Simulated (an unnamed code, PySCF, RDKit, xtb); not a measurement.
# C5H8BF: which of the isomers drawn lies lowest?

A sample of isomers of C5H8BF is drawn. Aim: find which of them has the lowest free energy at 298.15 K, then its properties. The sample is small against all isomers, and the most stable one of this formula need not be in it.

Plan: many cheap relaxations first (GFN2-xTB), then density-functional screening, relaxation at B3LYP-D3(BJ)/def2-SVP, vibrations (at GFN2-xTB) and a final energy. The numbers are computed, not measured.

1 further run of the same task is left out (set aside as unsound or not needed).

## Step 1: Candidates

Isomers were taken from a list of plausible structures; this is a sample, not all of them. That gives 14 candidates.

| label | SMILES | spin |
| --- | --- | --- |
| c008 | B[C@@]12C[C@@H]1C[C@H]2F | singlet |
| c009 | C=C/C=C(\C)BF | singlet |
| c094 | C=C(C)/C=C\BF | singlet |
| c095 | CC#CB(F)CC | singlet |
| c200 | C=C(C)B/C=C\F | singlet |
| c300 | CCC#CB(C)F | singlet |
| c492 | B[C@@H]1[C@H]2C[C@H](F)[C@@H]12 | singlet |
| c590 | BC/C(F)=C/C=C | singlet |
| c691 | C=C1CC(BF)C1 | singlet |
| c712 | CCBC1=C(F)C1 | singlet |
| c801 | B/C=C(C)/C=C\F | singlet |
| c875 | BC(=C)[C@H](F)C=C | singlet |
| c936 | C=C(F)C(=C)BC | singlet |
| c999 | B[C@H](C=C)/C=C/F | singlet |

Candidates are built by distance geometry, with a force field where one applies, in up to four conformers (letters a to d).

## Step 2: Search with GFN2-xTB

All 27 starts are relaxed the same way. One of them, c094a (taken from a list of plausible isomers, embedded by distance geometry and UFF), in full:

Contents of start.xyz:

```xyz
15
c094a
C      0.004155     0.911239    -1.425557
C     -0.516219     0.595253    -0.210576
C     -0.929048    -0.804798     0.052081
C     -0.826787     1.683938     0.702518
C     -0.553800     1.702125     2.048314
B      0.363682     0.560516     2.772218
F      0.569187     0.686412     4.175561
H      0.215890     1.945107    -1.681413
H      0.197497     0.115723    -2.210613
H     -1.512809    -0.919206     1.022614
H      0.014343    -1.434390     0.165091
H     -1.571429    -1.223457    -0.750462
H     -1.321117     2.589557     0.312318
H     -0.801991     2.529857     2.633554
H      0.798858    -0.306069     2.166516
```

Launch:

```bash
$ xtb start.xyz --gfn 2 --opt
```

Output (excerpt; [...] marks lines left out):

```text
* xtb version 6.7.1
[...]
          :  # basis functions                  36          :
[...]
          :  # electrons                        38          :
[...]
          :  Hamiltonian                  GFN2-xTB          :
[...]
          :  net charge                          0          :
          :  unpaired electrons                  0          :
[...]
   *** convergence criteria satisfied after 12 iterations ***
[...]
   *** GEOMETRY OPTIMIZATION CONVERGED AFTER 24 ITERATIONS ***
[...]
   *** convergence criteria satisfied after 3 iterations ***
[...]
         ::                     SUMMARY                     ::
         :::::::::::::::::::::::::::::::::::::::::::::::::::::
         :: total energy             -20.737711051991 Eh    ::
         :: gradient norm              0.000298495224 Eh/a0 ::
         :: HOMO-LUMO gap              2.946057986028 eV    ::
         ::.................................................::
         :: SCC energy               -21.033197131010 Eh    ::
         :: -> isotropic ES            0.036437712948 Eh    ::
         :: -> anisotropic ES          0.003208456872 Eh    ::
         :: -> anisotropic XC          0.008769532182 Eh    ::
         :: -> dispersion             -0.009127762080 Eh    ::
         :: repulsion energy           0.295486079020 Eh    ::
         :: add. restraining           0.000000000000 Eh    ::
         :: total charge               0.000000000000 e     ::
         :::::::::::::::::::::::::::::::::::::::::::::::::::::
[...]
        19        2.0000           -0.3925440             -10.6817 (HOMO)
        20                         -0.2842783              -7.7356 (LUMO)
[...]
          | TOTAL ENERGY              -20.737711051991 Eh   |
          | GRADIENT NORM               0.000298495224 Eh/α |
          | HOMO-LUMO GAP               2.946057986028 eV   |
           -------------------------------------------------
[...]
```

## Step 3: Distinct minima at GFN2-xTB

27 of the 27 relaxations converged; 2 ended on a minimum already found. 25 distinct structures remain, the lowest 22 here:

| label | start | SMILES after | spin | energy (kcal/mol) | note |
| --- | --- | --- | --- | --- | --- |
| c691b | drawn | C=C1CC(BF)C1 | singlet | 0.0 |  |
| c691a | drawn | C=C1CC(BF)C1 | singlet | 0.5 |  |
| c009a | drawn | C=C/C=C(\C)BF | singlet | 4.6 |  |
| c094a | drawn | C=C(C)/C=C\BF | singlet | 6.4 |  |
| c300b | drawn | CCC#CB(C)F | singlet | 7.3 |  |
| c095a | drawn | CC#CB(F)CC | singlet | 8.8 |  |
| c008a | drawn | B[C@@]12C[C@@H]1C[C@H]2F | singlet | 27.4 |  |
| c492a | drawn | B[C@@H]1[C@H]2C[C@H](F)[C@@H]12 | singlet | 32.0 |  |
| c801a | drawn | B/C=C(C)/C=C\F | singlet | 38.0 |  |
| c590a | drawn | BC/C(F)=C/C=C | singlet | 40.0 |  |
| c999a | drawn | BC/C=C/C=C/F | singlet | 40.6 | bonds changed |
| c936a | drawn | C=C(F)C(=C)BC | singlet | 44.4 |  |
| c936b | drawn | C=C(F)C(=C)BC | singlet | 44.6 |  |
| c200a | drawn | C=C(C)B/C=C\F | singlet | 46.1 |  |
| c200b | drawn | C=C(C)B/C=C\F | singlet | 46.5 |  |
| c200c | drawn | C=C(C)B/C=C\F | singlet | 46.9 |  |
| c200d | drawn | C=C(C)B/C=C\F | singlet | 47.0 |  |
| c999c | drawn | [BH2][CH]([CH][CH2])[CH][CH][F] ‡ | singlet | 48.0 |  |
| c875c | drawn | BC(=C)[C@H](F)C=C | singlet | 48.7 |  |
| c999b | drawn | B[C@H](C=C)/C=C/F | singlet | 49.0 |  |
| c999d | drawn | B[C@H](C=C)/C=C/F | singlet | 49.3 |  |
| c875d | drawn | BC(=C)[C@H](F)C=C | singlet | 49.3 |  |

‡ marks the bonded skeleton alone, with all bonds drawn single: no Lewis structure was assigned that passes a check against the bond lengths.

## Step 4: Single points on the low minima

A choice of the minima (the low ones first, few conformers of a pattern, up to a cap) and the lowest that fell apart get a single point at r2SCAN-D4/def2-SVP on the tight-binding geometry, and one at HF/STO-3G for comparison. The lowest singlets are also tried as triplets at the same geometry (label ending in t). The first, c691b:

Contents of input.yaml:

```yaml
basis:
  gaussian: {orbitals: def2-SVP}
crystal:
  periodic: [false, false, false]
  atoms:
    - symbol: C
      position_ang: [0.348686, 0.609533, 1.707475]
    - symbol: C
      position_ang: [-0.065182, 0.155534, 0.542945]
    - symbol: C
      position_ang: [0.360412, 0.400584, -0.877658]
    - symbol: C
      position_ang: [-0.752861, -0.566854, -1.349840]
    - symbol: C
      position_ang: [-1.152237, -0.801310, 0.136489]
    - symbol: B
      position_ang: [-1.889885, -0.006318, -2.285498]
    - symbol: F
      position_ang: [-1.727895, 1.145211, -2.902664]
    - symbol: H
      position_ang: [-0.108203, 0.297926, 2.631757]
    - symbol: H
      position_ang: [1.165199, 1.307930, 1.783128]
    - symbol: H
      position_ang: [1.377299, 0.082081, -1.105586]
    - symbol: H
      position_ang: [0.237841, 1.430197, -1.212920]
    - symbol: H
      position_ang: [-0.339120, -1.481967, -1.782238]
    - symbol: H
      position_ang: [-2.912595, -0.556373, -2.469617]
    - symbol: H
      position_ang: [-1.015284, -1.821822, 0.491965]
    - symbol: H
      position_ang: [-2.159148, -0.477104, 0.398923]
hamiltonian: {xc: r2scan, dispersion: d4}
scf: {lower_state_search: "off"}
```

Launch:

```bash
$ dft run input.yaml --threads 4 --pin off --max-ram 7830MiB --events-out events.jsonl --progress --plain --runs-dir runs
```

Output (excerpt; [...] marks lines left out):

```text
Warning: RAYON_NUM_THREADS=4 ignored (pool sized by the plan → 4); use --threads N
Functional definition: r2SCAN
  name "r2SCAN"
[...]
1556 factors; their error is unknown
[...]
mean field -8697.06449539 eV, -319.6112251235 hartree, gradient 8.5e-6 eV, S^2 0.000000; 0 other end points of the search recorded, 0 dependent functions left out
reference -8697.06450685 eV, -319.6112255447 hartree; 26, 26 occupied and 112, 112 virtual orbitals, 1556 factors
Total energy: -8697.14956463 eV, -319.6143513606 hartree
Checks for a lower state left out: stability, starts, cluster_reference, orbital_swaps, neighbouring_geometries, increment
```

Wall time 1.9 s (4 threads of Arm Neoverse V1, shared host); peak memory 0.18 GiB.

Relative energies in kcal/mol, each column from its lowest structure that stays in one piece:

| label | SMILES | spin | GFN2-xTB | HF/STO-3G | r2SCAN-D4/def2-SVP |
| --- | --- | --- | --- | --- | --- |
| c300b | CCC#CB(C)F | singlet | 7.3 | 0.0 | 0.0 |
| c095a | CC#CB(F)CC | singlet | 8.8 | 1.7 | 1.3 |
| c009a | C=C/C=C(\C)BF | singlet | 4.6 | 22.3 | 3.1 |
| c094a | C=C(C)/C=C\BF | singlet | 6.4 | 27.0 | 5.3 |
| c691b | C=C1CC(BF)C1 | singlet | 0.0 | 8.2 | 16.7 |
| c691a | C=C1CC(BF)C1 | singlet | 0.5 | 8.8 | 17.0 |
| c009at | C=C/C=C(\C)BF | triplet | – | – | 59.2 |
| c008a | B[C@@]12C[C@@H]1C[C@H]2F | singlet | 27.4 | 51.5 | 63.8 |
| c300bt | CCC#CB(C)F | triplet | – | – | 100.7 |
| c095at | CC#CB(F)CC | triplet | – | – | 102.2 |

## Step 5: Relaxing the best candidates

5 candidates are relaxed at B3LYP-D3(BJ)/def2-SVP (chosen among the lowest in one piece). The first, c300b:

Contents of input.yaml:

```yaml
crystal:
  periodic: [false, false, false]
  atoms:
    - {symbol: C, position_ang: [1.910398, -0.101359, -2.296039]}
    - {symbol: C, position_ang: [1.088645, 1.186200, -2.219822]}
    - {symbol: C, position_ang: [-0.328804, 0.908172, -2.154851]}
    - {symbol: C, position_ang: [-1.506239, 0.643620, -2.102590]}
    - {symbol: C, position_ang: [-3.529203, -1.175624, -2.059261]}
    - {symbol: B, position_ang: [-2.976733, 0.305791, -2.040304]}
    - {symbol: F, position_ang: [-3.855144, 1.301903, -1.967153]}
    - {symbol: H, position_ang: [2.971885, 0.132048, -2.340289]}
    - {symbol: H, position_ang: [1.725435, -0.721083, -1.421545]}
    - {symbol: H, position_ang: [1.641035, -0.670809, -3.182647]}
    - {symbol: H, position_ang: [1.372564, 1.761333, -1.333179]}
    - {symbol: H, position_ang: [1.282024, 1.808067, -3.099292]}
    - {symbol: H, position_ang: [-4.191032, -1.318989, -2.912376]}
    - {symbol: H, position_ang: [-4.132767, -1.365093, -1.172748]}
    - {symbol: H, position_ang: [-2.748768, -1.928538, -2.106287]}
basis:
  gaussian:
    orbitals: def2-SVP
hamiltonian:
  xc: {name: B3LYP}
  dispersion: d3bj
scf:
  lower_state_search: off
relax:
  f_tol: 0.006
```

Launch:

```bash
$ dft run input.yaml --threads 4 --pin off --max-ram 7830MiB --events-out events.jsonl --progress --plain --runs-dir runs
```

Output (excerpt; [...] marks lines left out):

```text
Warning: RAYON_NUM_THREADS=4 ignored (pool sized by the plan → 4); use --threads N
[...]
Functional definition: B3LYP
  name "B3LYP"
[...]
1568 factors; integrals over basis functions are off by at most 5.5e-4 eV
[...]
mean field -8703.15561008 eV, -319.8350694598 hartree, gradient 5.0e-6 eV, S^2 0.000000; 0 other end points of the search recorded, 0 dependent functions left out
[...]
Atom 11 at     1.287229     1.816969    -3.092985 Å, force     0.000067     0.000014    -0.000016 eV/Å
Atom 12 at    -4.244975    -1.302640    -2.921838 Å, force     0.000241    -0.000086    -0.000224 eV/Å
Atom 13 at    -4.190377    -1.349849    -1.160193 Å, force    -0.000013     0.000055    -0.000087 eV/Å
Atom 14 at    -2.788866    -1.947279    -2.103342 Å, force    -0.000175     0.000001     0.000079 eV/Å
Dipole moment:     0.457543    -0.172587    -0.029519 e Å
Checks for a lower state left out: stability, starts, cluster_reference, orbital_swaps, neighbouring_geometries, increment
```

It took 19 s on 4 threads of Arm Neoverse V1, shared host; peak memory 0.33 GiB.

Energy change by step (eV): 0.0000, -0.0505, -0.0547, -0.0550, -0.0550, -0.0550, -0.0552, -0.0552, -0.0552, -0.0552.

After the run. Bond lengths: C1–C2 1.536 Å, C2–C3 1.459 Å, C3–C4 1.221 Å, C4–B6 1.526 Å, C5–B6 1.568 Å, B6–F7 1.339 Å, C1–H8 1.101 Å, C1–H9 1.100 Å, C1–H10 1.100 Å, C2–H11 1.105 Å, C2–H12 1.105 Å, C5–H13 1.105 Å, C5–H14 1.105 Å, C5–H15 1.099 Å. Some angles: C1–C2–C3 113.9°, C2–C3–C4 179.3°, C3–C4–B6 178.0°, C4–B6–C5 124.2°, C4–B6–F7 117.9°, C5–B6–F7 117.8°, C1–C2–H11 110.1°, C1–C2–H12 110.1°, C3–C2–H11 108.4°, C3–C2–H12 108.4°.

## Step 6: Ranking at B3LYP-D3(BJ)/def2-SVP

| label | spin | r2SCAN-D4/def2-SVP (kcal/mol) | B3LYP-D3(BJ)/def2-SVP, relaxed (kcal/mol) | time |
| --- | --- | --- | --- | --- |
| c300b | singlet | 0.0 | 0.0 | 19 s |
| c095a | singlet | 1.3 | 1.1 | 28 s |
| c009a | singlet | 3.1 | 1.7 | 13 s |
| c094a | singlet | 5.3 | 2.9 | 38 s |
| c691b | singlet | 16.7 | 16.3 | 82 s |

c300b: Bond lengths: C1–C2 1.536 Å, C2–C3 1.459 Å, C3–C4 1.221 Å, C4–B6 1.526 Å, C5–B6 1.568 Å, B6–F7 1.339 Å, C1–H8 1.101 Å, C1–H9 1.100 Å, C1–H10 1.100 Å, C2–H11 1.105 Å, C2–H12 1.105 Å, C5–H13 1.105 Å, C5–H14 1.105 Å, C5–H15 1.099 Å. Some angles: C1–C2–C3 113.9°, C2–C3–C4 179.3°, C3–C4–B6 178.0°, C4–B6–C5 124.2°, C4–B6–F7 117.9°, C5–B6–F7 117.8°, C1–C2–H11 110.1°, C1–C2–H12 110.1°, C3–C2–H11 108.4°, C3–C2–H12 108.4°.

c095a: Bond lengths: C1–C2 1.454 Å, C2–C3 1.220 Å, C4–C5 1.530 Å, C3–B6 1.526 Å, C4–B6 1.571 Å, B6–F7 1.339 Å, C1–H8 1.103 Å, C1–H9 1.102 Å, C1–H10 1.103 Å, C4–H11 1.108 Å, C4–H12 1.108 Å, C5–H13 1.102 Å, C5–H14 1.102 Å, C5–H15 1.102 Å. Some angles: C1–C2–C3 179.3°, C2–C3–B6 176.9°, C5–C4–B6 117.0°, C3–B6–C4 124.0°, C3–B6–F7 118.2°, C4–B6–F7 117.8°, C2–C1–H8 110.6°, C2–C1–H9 111.7°, C2–C1–H10 110.8°, C4–C5–H13 111.2°.

c009a: Bond lengths: C1–C2 1.346 Å, C2–C3 1.451 Å, C3–C4 1.363 Å, C4–C5 1.513 Å, C4–B6 1.548 Å, B6–F7 1.334 Å, C1–H8 1.095 Å, C1–H9 1.093 Å, C2–H10 1.095 Å, C3–H11 1.096 Å, C5–H12 1.100 Å, C5–H13 1.103 Å, C5–H14 1.103 Å, B6–H15 1.211 Å. Some angles: C1–C2–C3 123.3°, C2–C3–C4 126.3°, C3–C4–C5 122.3°, C3–C4–B6 117.9°, C5–C4–B6 119.8°, C4–B6–F7 120.3°, C1–C2–H10 119.0°, C3–C2–H10 117.7°, C2–C1–H8 121.1°, C2–C1–H9 121.7°.

c094a: Bond lengths: C1–C2 1.351 Å, C2–C3 1.505 Å, C2–C4 1.466 Å, C4–C5 1.360 Å, C5–B6 1.543 Å, B6–F7 1.336 Å, C1–H8 1.093 Å, C1–H9 1.093 Å, C3–H10 1.101 Å, C3–H11 1.101 Å, C3–H12 1.099 Å, C4–H13 1.098 Å, C5–H14 1.099 Å, B6–H15 1.203 Å. Some angles: C1–C2–C3 120.9°, C1–C2–C4 117.5°, C3–C2–C4 121.6°, C2–C4–C5 131.2°, C4–C5–B6 132.3°, C5–B6–F7 116.7°, C2–C1–H8 121.4°, C2–C1–H9 121.5°, C2–C3–H10 111.2°, C2–C3–H11 111.2°.

## Step 7: Are they minima? Harmonic frequencies

The lowest few in one piece go on as finalists (c691b drops out). In this search the thermal terms come from GFN2-xTB at its own nearest minimum. The first, c300b:

Contents of start.xyz:

```xyz
15
c300b
C      1.968029    -0.094645    -2.298629
C      1.095060     1.166751    -2.220582
C     -0.336164     0.892775    -2.156389
C     -1.531168     0.648045    -2.103182
C     -3.569070    -1.175216    -2.056889
B     -3.013410     0.291195    -2.038408
F     -3.897648     1.294361    -1.962838
H      3.033659     0.177381    -2.344513
H      1.812348    -0.734930    -1.417262
H      1.723492    -0.686528    -3.193550
H      1.375158     1.769247    -1.337784
H      1.287229     1.816969    -3.092985
H     -4.244975    -1.302640    -2.921838
H     -4.190377    -1.349849    -1.160193
H     -2.788866    -1.947279    -2.103342
```

Launch:

```bash
$ xtb start.xyz --gfn 2 --ohess tight
```

Output (excerpt; [...] marks lines left out):

```text
[...]
         ::                     SUMMARY                     ::
         :::::::::::::::::::::::::::::::::::::::::::::::::::::
         :: total energy             -20.736336232430 Eh    ::
         :: gradient norm              0.000138273447 Eh/a0 ::
         :: HOMO-LUMO gap              4.222455412206 eV    ::
         ::.................................................::
         :: SCC energy               -21.060215162664 Eh    ::
         :: -> isotropic ES            0.040162904363 Eh    ::
         :: -> anisotropic ES          0.004052188563 Eh    ::
         :: -> anisotropic XC          0.009115361660 Eh    ::
         :: -> dispersion             -0.007247874356 Eh    ::
         :: repulsion energy           0.323878930234 Eh    ::
         :: add. restraining           0.000000000000 Eh    ::
         :: total charge               0.000000000000 e     ::
         :::::::::::::::::::::::::::::::::::::::::::::::::::::
[...]
          | TOTAL ENERGY              -20.736336232429 Eh   |
          | TOTAL ENTHALPY            -20.608746956100 Eh   |
          | TOTAL FREE ENERGY         -20.654294608993 Eh   |
          | GRADIENT NORM               0.000138256797 Eh/α |
[...]
```

## Step 8: Thermal terms of the finalists

As xtb prints them, at 298.15 K, with its own treatment of low modes:

| label | SMILES | spin | lowest mode (cm⁻¹) | zero-point (kcal/mol) | G − E (kcal/mol) |
| --- | --- | --- | --- | --- | --- |
| c300b | CCC#CB(C)F | singlet | 11 | 73.5 | 51.5 |
| c095a | CC#CB(F)CC | singlet | 11 | 73.5 | 51.6 |
| c009a | C=C/C=C(\C)BF | singlet | 93 | 72.9 | 52.0 |
| c094a | C=C(C)/C=C\BF | singlet | 35i | 73.2 | 53.3 |

c094a keeps an imaginary mode, a small one that points to a nearly free motion; the harmonic terms are rough for it.

## Step 9: Energies at the top level

Single points at CCSD(T)/def2-SVP + MP2/def2-TZVPP - MP2/def2-SVP on the refined geometries decide the order.

c300b, CCSD(T)/def2-SVP:

Contents of input.yaml:

```yaml
crystal:
  periodic: [false, false, false]
  atoms:
    - {symbol: C, position_ang: [1.968029, -0.094645, -2.298629]}
    - {symbol: C, position_ang: [1.095060, 1.166751, -2.220582]}
    - {symbol: C, position_ang: [-0.336164, 0.892775, -2.156389]}
    - {symbol: C, position_ang: [-1.531168, 0.648045, -2.103182]}
    - {symbol: C, position_ang: [-3.569070, -1.175216, -2.056889]}
    - {symbol: B, position_ang: [-3.013410, 0.291195, -2.038408]}
    - {symbol: F, position_ang: [-3.897648, 1.294361, -1.962838]}
    - {symbol: H, position_ang: [3.033659, 0.177381, -2.344513]}
    - {symbol: H, position_ang: [1.812348, -0.734930, -1.417262]}
    - {symbol: H, position_ang: [1.723492, -0.686528, -3.193550]}
    - {symbol: H, position_ang: [1.375158, 1.769247, -1.337784]}
    - {symbol: H, position_ang: [1.287229, 1.816969, -3.092985]}
    - {symbol: H, position_ang: [-4.244975, -1.302640, -2.921838]}
    - {symbol: H, position_ang: [-4.190377, -1.349849, -1.160193]}
    - {symbol: H, position_ang: [-2.788866, -1.947279, -2.103342]}
basis:
  gaussian: {orbitals: def2-SVP}
magnetization: {spin_polarized: false}
correlation: {method: ccsd_t, frozen_orbitals: {F: 1, H: 0, B: 1, C: 1}}
```

Launch:

```bash
$ dft run input.yaml --threads 4 --pin off --max-ram 7830MiB --events-out events.jsonl --progress --plain --runs-dir runs
```

Output (excerpt; [...] marks lines left out):

```text
Warning: RAYON_NUM_THREADS=4 ignored (pool sized by the plan → 4); use --threads N
Functional definition: HF
  name "HF"
[...]
1420 factors; integrals over basis functions are off by at most 1.3e-3 eV
[...]
mean field -8650.95029791 eV, -317.9165596236 hartree, gradient 1.2e-6 eV, S^2 0.000000; 0 other end points of the search recorded, 0 dependent functions left out
7 core orbitals not correlated: weight in the atoms' cores, before any rotation towards them, 1.000 or more for the frozen orbitals, at most 0.000 for the correlated occupied ones
reference -8650.95029791 eV, -317.9165596236 hartree; 19, 19 occupied and 112, 112 virtual orbitals, 1420 factors
second order -25.51631754 eV of doubles, -0.00000000 eV of singles
cycle   1  -26.26202628 eV  change   -7.5e-1 eV  update   1.2e-1
[...]
cycle   9  -27.12850829 eV  change    2.5e-6 eV  update   4.5e-5
perturbative correction -0.87977870 eV, -0.0323312710 hartree
Total energy: -8678.95858490 eV, -318.9458451857 hartree
```

Wall time 27 s (4 threads of Arm Neoverse V1, shared host); peak memory 1.1 GiB.

## Step 10: c300b at MP2/def2-TZVPP

input.yaml: that of step 9 with these lines changed.

```diff
@@ -19,4 +19,6 @@
 basis:
-  gaussian: {orbitals: def2-SVP}
-magnetization: {spin_polarized: false}
-correlation: {method: ccsd_t, frozen_orbitals: {F: 1, H: 0, B: 1, C: 1}}
+  gaussian:
+    orbitals: def2-TZVPP
+correlation:
+  method: mp2
+  frozen_orbitals: {F: 1, H: 0, B: 1, C: 1}
```

Launch:

```bash
$ dft run input.yaml --threads 4 --pin off --max-ram 7830MiB --events-out events.jsonl --progress --plain --runs-dir runs
```

Output (excerpt; [...] marks lines left out):

```text
Warning: RAYON_NUM_THREADS=4 ignored (pool sized by the plan → 4); use --threads N
Functional definition: HF
  name "HF"
[...]
1963 factors; integrals over basis functions are off by at most 1.3e-3 eV
[...]
mean field -8660.86165576 eV, -318.2807953063 hartree, gradient 7.7e-6 eV, S^2 0.000000; 0 other end points of the search recorded, 0 dependent functions left out
7 core orbitals not correlated: weight in the atoms' cores, before any rotation towards them, 1.000 or more for the frozen orbitals, at most 0.000 for the correlated occupied ones
reference -8660.86165576 eV, -318.2807953063 hartree; 19, 19 occupied and 303, 303 virtual orbitals, 1963 factors
second order -31.60697626 eV of doubles, -0.00000000 eV of singles
Total energy: -8692.46863202 eV, -319.4423302599 hartree
```

Wall time 9 s (4 threads of Arm Neoverse V1, shared host); peak memory 0.97 GiB.

(Continued in part 2 of 2.)
